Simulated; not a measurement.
# SBr3: single points about a listed cell

A set of self-consistent runs on SBr3 under distortions that keep the symmetry, other functionals, to map its energy surface near the listed cell.

Program: an electronic-structure code. Level of theory: DFT PBEsol, scalar-relativistic, plane waves, PAW. These are calculated values, not measurements.

## (1) Starting point

Symmetry: I4/mmm, No. 139, tetragonal system. Conventional cell: a = 3.883 Å, b = 3.883 Å, c = 16.241 Å, α = 90.00°, β = 90.00°, γ = 90.00°. Around S (site symmetry 4/mmm) lie 4 Br at 2.75 Å. Br (site symmetry -4m2) is surrounded by 4 Br at 2.75 Å. Br (site symmetry 4/mmm) has 4 S at 2.75 Å as nearest neighbours.

Structure file:

```cif
data_structure
_symmetry_space_group_name_H-M 'I4/mmm'
_symmetry_Int_Tables_number 139
_cell_length_a 3.8830
_cell_length_b 3.8830
_cell_length_c 16.2413
_cell_angle_alpha 90.000
_cell_angle_beta 90.000
_cell_angle_gamma 90.000
_cell_volume 244.89
loop_
_atom_site_label
_atom_site_type_symbol
_atom_site_symmetry_multiplicity
_atom_site_Wyckoff_symbol
_atom_site_fract_x
_atom_site_fract_y
_atom_site_fract_z
_atom_site_occupancy
S1 S 2 a 0.00000 0.00000 0.00000 1
Br1 Br 4 d 0.00000 0.50000 0.25000 1
Br2 Br 2 b 0.50000 0.50000 0.00000 1
```

The structure comes from the Materials Project (structure only).

## (2) A distortion that keeps the symmetry

Against the listed cell: strain xx, yy, zz, yz, xz, xy = -2.5, -2.5, -5.5, +0.0, +0.0, +0.0 %.

input.yaml reads:

```yaml
crystal:
  lattice:
    - [-1.8923014934, 1.8923014934, 7.671162576]
    - [1.8923014934, -1.8923014934, 7.671162576]
    - [1.8923014934, 1.8923014934, -7.671162576]
  atoms:
    - { symbol: S, position: [0.0, 0.0, 0.0] }
    - { symbol: Br, position: [0.75, 0.25, 0.5] }
    - { symbol: Br, position: [0.25, 0.75, 0.5] }
    - { symbol: Br, position: [0.5, 0.5, 0.0] }
basis:
  ecutwfc: 420
kpoints:
  mp_grid: { grid: [16, 16, 16] }
hamiltonian:
  xc: pbesol
scf:
  occupations: { method: gaussian, width: 0.1 }
output:
  forces: true
  stress: true
  eigenvalues: true
```

On the command line:

```console
> dft run input.yaml --threads 1 --pin off --max-ram 1331MiB --backend cpu --events-out ev --progress --plain --runs-dir out
```

## (3) A distortion that keeps the symmetry

input.yaml, as its differences from that of step 2:

```diff
@@ -2,5 +2,5 @@
   lattice:
-    - [-1.8923014934, 1.8923014934, 7.671162576]
-    - [1.8923014934, -1.8923014934, 7.671162576]
-    - [1.8923014934, 1.8923014934, -7.671162576]
+    - [-1.9943671472, 1.9943671472, 8.5853030208]
+    - [1.9943671472, -1.9943671472, 8.5853030208]
+    - [1.9943671472, 1.9943671472, -8.5853030208]
   atoms:
```

## (4) Functional and cell changed: PBE

input.yaml, as its differences from that of step 3:

```diff
@@ -2,5 +2,5 @@
   lattice:
-    - [-1.9943671472, 1.9943671472, 8.5853030208]
-    - [1.9943671472, -1.9943671472, 8.5853030208]
-    - [1.9943671472, 1.9943671472, -8.5853030208]
+    - [-1.9153473239, 1.9153473239, 7.7675545728]
+    - [1.9153473239, -1.9153473239, 7.7675545728]
+    - [1.9153473239, 1.9153473239, -7.7675545728]
   atoms:
@@ -15,3 +15,3 @@
 hamiltonian:
-  xc: pbesol
+  xc: pbe
 scf:
```

**Question.** What will these runs give? Wanted: for each run, case; energy; pressure; largest force.

**Answer**, as computed:

| step | case | energy (meV/atom) | pressure (GPa) | largest force (eV/Å) | gap on the mesh (eV) |
| --- | --- | --- | --- | --- | --- |
| 2 | a distortion that keeps the symmetry | +0.0 | 1.1 | 0.00 | 0.00 |
| 3 | a distortion that keeps the symmetry | +59.3 | -3.7 | 0.00 | 0.00 |
| 4 | functional and cell changed: PBE | n/a | 1.9 | 0.00 | 0.00 |

Energies are counted from step 2, with the smearing taken to zero. Other atoms or functionals have another zero of energy (n/a). A gap of 0.00 means none on the mesh at this level.

**Reading.** The distorted cells of the listed formula and level show no gap on the mesh. The final runs have no spin polarisation, so no magnetic state was tried and one may lie lower.

Wall-clock times with 4 atoms in the input: PBE single point, 74 s; PBEsol single point (2 runs), 68 to 85 s each. They ran on one thread (processor not recorded). Each time covers all that its run computed. The program was a development build.
